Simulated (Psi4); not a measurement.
# RbBr (SMILES [Br][Rb]): wB97X-V/def2-TZVP (core potential)

What is the vertical singlet–triplet gap of RbBr at wB97X-V/def2-TZVP (core potential)? 

The calculation is run with Psi4 1.11.

1 further run of the same task is left out (it didn't finish).

## Step 1: The molecule

RbBr has 2 atoms, charge 0, and is taken as a singlet. SMILES: `[Br][Rb]`. Geometry: the measured bond length.

Bond lengths: Br1–Rb2 2.945 Å.

## Step 2: The energy at wB97X-V/def2-TZVP (core potential)

calc.inp

```
memory 1.6 GB

molecule geom {
  0 1
  Br     0.000000     0.000000     0.000000
  Rb     0.000000     0.000000     2.944744
  symmetry c1
  no_reorient
  no_com
}

set globals {
  basis                def2-TZVP
  puream               true
  e_convergence        1e-09
  d_convergence        1e-08
  scf_type             pk
  dft_radial_points    99
  dft_spherical_points 590
}

E, wfn = energy('wb97x-v', return_wfn=True)
```

The run is started by

```sh
$ psi4 -n 1 calc.inp calc.out
```

calc.out:

```text
[...]
    !!!  WARNING: ECP capability is in beta. Please check occupations closely.  !!!
[...]
  Running in c1 symmetry.
[...]
  Nuclear repulsion =   56.606218184348116
[...]
  Multiplicity = 1
[...]
  Nalpha       = 22
  Nbeta        = 22
[...]
    Number of basis functions: 81
[...]
   @RKS iter   1: -2597.70190364342398   -1.85780e+00   1.87382e-02 DIIS/ADIIS
[...]
   @RKS iter  11: -2598.09247516312280   -4.09273e-12   1.68701e-09 DIIS
[...]
    Orbital Energies [Eh]
    ---------------------
    Doubly Occupied:
       1A   -482.517358     2A    -62.393038     3A    -56.196422
       4A    -56.196411     5A    -56.196411     6A     -8.662459
       7A     -6.485311     8A     -6.485119     9A     -6.485119
      10A     -2.608438    11A     -2.608319    12A     -2.608319
      13A     -2.608123    14A     -2.608116    15A     -1.411401
      16A     -0.781235    17A     -0.762175    18A     -0.762175
      19A     -0.733457    20A     -0.300494    21A     -0.293577
      22A     -0.293577
[...]
  @RKS Final Energy: -2598.09247516312280
   => Energetics <=
    Nuclear Repulsion Energy =             56.6062181843481156
    One-Electron Energy =               -3739.5380370102252527
    Two-Electron Energy =                1158.2992276707257133
    DFT Exchange-Correlation Energy =     -73.6417971600256465
    Empirical Dispersion Energy =           0.0000000000000000
    VV10 Nonlocal Energy =                  0.1819131520544939
    Total Energy =                      -2598.0924751631223444
[...]
 Multipole Moments:
 ------------------------------------------------------------------------------------
     Multipole            Electronic (a.u.)      Nuclear  (a.u.)        Total (a.u.)
 ------------------------------------------------------------------------------------
 L = 1.  Multiply by 2.5417464519 to convert [e a0] to [Debye]
 Dipole X            :          0.0000000            0.0000000            0.0000000
 Dipole Y            :          0.0000000            0.0000000            0.0000000
 Dipole Z            :        -45.6666434           50.0828370            4.4161936
 Magnitude           :                                                    4.4161936
[...]
```

Wall time 8.1 s (1 thread of AMD EPYC 9R45 (Zen 5), shared host); peak memory 0.57 GiB.

## Step 3: The triplet, same level

brrb.py

```python
import psi4

psi4.set_memory(1600000000)
psi4.set_num_threads(1)
psi4.set_output_file('output.dat', False)

mol = psi4.geometry("""
0 3
Br     0.000000     0.000000     0.000000
Rb     0.000000     0.000000     2.944744
units angstrom
symmetry c1
no_reorient
no_com
""")

psi4.set_options({
    'reference': 'uks',
    'puream': True,
    'e_convergence': 1e-09,
    'd_convergence': 1e-08,
    'scf_type': 'pk',
    'dft_radial_points': 99,
    'dft_spherical_points': 590,
    'maxiter': 200,
})

result = psi4.energy('wb97x-v/def2-TZVP')
print(f'wb97x-v/def2-TZVP energy: {result:.10f} Eh')
for k, v in sorted(psi4.core.scalar_variables().items()):
    print(f'{k:45s} {v:18.10f}')
```

The run is started by

```sh
$ python brrb.py
```

output.dat:

```text
[...]
    !!!  WARNING: ECP capability is in beta. Please check occupations closely.  !!!
[...]
  Running in c1 symmetry.
[...]
  Nuclear repulsion =   56.606218184348116
[...]
  Multiplicity = 3
[...]
  Nalpha       = 23
  Nbeta        = 21
[...]
    Number of basis functions: 81
[...]
   @UKS iter   1: -2597.67477186240012   -1.83067e+00   1.69658e-02 ADIIS/DIIS
[...]
   @UKS iter  13: -2597.92774102839121   -8.18545e-12   5.25761e-09 DIIS
[...]
   @S^2 Observed:                2.002571457E+00
[...]
    Orbital Energies [Eh]
    ---------------------
    Alpha Occupied:
       1A   -482.726281     2A    -62.600347     3A    -56.409595
       4A    -56.401879     5A    -56.401833     6A     -8.870211
       7A     -6.707443     8A     -6.685962     9A     -6.685926
      10A     -2.826594    11A     -2.821348    12A     -2.821275
      13A     -2.805518    14A     -2.805483    15A     -1.397057
      16A     -0.964685    17A     -0.749401    18A     -0.745636
      19A     -0.744965    20A     -0.511511    21A     -0.466614
      22A     -0.464894    23A     -0.135853
    Alpha Virtual:
      24A      0.014094    25A      0.016656    26A      0.020309
[...]
  @UKS Final Energy: -2597.92774102839121
   => Energetics <=
    Nuclear Repulsion Energy =             56.6062181843481156
    One-Electron Energy =               -3732.5353341072750482
    Two-Electron Energy =                1151.3645829440565649
    DFT Exchange-Correlation Energy =     -73.5448541619718412
    Empirical Dispersion Energy =           0.0000000000000000
    VV10 Nonlocal Energy =                  0.1816461124509764
    Total Energy =                      -2597.9277410283912104
[...]
 Multipole Moments:
 ------------------------------------------------------------------------------------
     Multipole            Electronic (a.u.)      Nuclear  (a.u.)        Total (a.u.)
 ------------------------------------------------------------------------------------
 L = 1.  Multiply by 2.5417464519 to convert [e a0] to [Debye]
 Dipole X            :         -0.0000009            0.0000000           -0.0000009
 Dipole Y            :          0.0000021            0.0000000            0.0000021
 Dipole Z            :        -51.1250049           50.0828370           -1.0421679
 Magnitude           :                                                    1.0421679
[...]
```

On the terminal:

```text
wb97x-v/def2-TZVP energy: -2597.9277410284 Eh
CURRENT ENERGY                                  -2597.9277410284
CURRENT REFERENCE ENERGY                        -2597.9277410284
DD SOLVATION ENERGY                                 0.0000000000
DFT FUNCTIONAL TOTAL ENERGY                     -2597.9277410284
DFT TOTAL ENERGY                                -2597.9277410284
DFT VV10 ENERGY                                     0.1816461125
DFT XC ENERGY                                     -73.5448541620
GRID ELECTRONS ALPHA                               23.0000015651
GRID ELECTRONS BETA                                21.0000015232
GRID ELECTRONS TOTAL                               44.0000030882
NUCLEAR REPULSION ENERGY                           56.6062181843
ONE-ELECTRON ENERGY                             -3732.5353341073
PCM POLARIZATION ENERGY                             0.0000000000
PE ENERGY                                           0.0000000000
SCF ITERATION ENERGY                            -2597.9277410284
SCF ITERATIONS                                     13.0000000000
SCF TOTAL ENERGY                                -2597.9277410284
TWO-ELECTRON ENERGY                              1151.3645829441
XC GRID RADIAL POINTS                              99.0000000000
XC GRID SPHERICAL POINTS                          590.0000000000
XC GRID TOTAL POINTS                           112670.0000000000
```

Run time: 11 s. Hardware: 1 thread of AMD EPYC 9R45 (Zen 5), shared host; peak memory 0.56 GiB.

## Step 4: Outcome

Level: wB97X-V/def2-TZVP (core potential).

| quantity | value |
| --- | --- |
| singlet: total energy | -2598.09248 Eh |
| singlet: dipole moment | 11.22 D |
| singlet: HOMO energy | -7.99 eV |
| singlet: LUMO energy | -0.34 eV |
| singlet: HOMO–LUMO gap | 7.65 eV |
| triplet: total energy | -2597.92774 Eh |
| triplet: dipole moment | 2.65 D |
| triplet: HOMO energy (highest over α and β) | -3.70 eV |
| triplet: ⟨S²⟩ | 2.003 |
| vertical energy of the triplet above the singlet | 4.483 eV |

In words: At this shape the triplet lies 4.48 eV (103 kcal/mol) above the singlet.
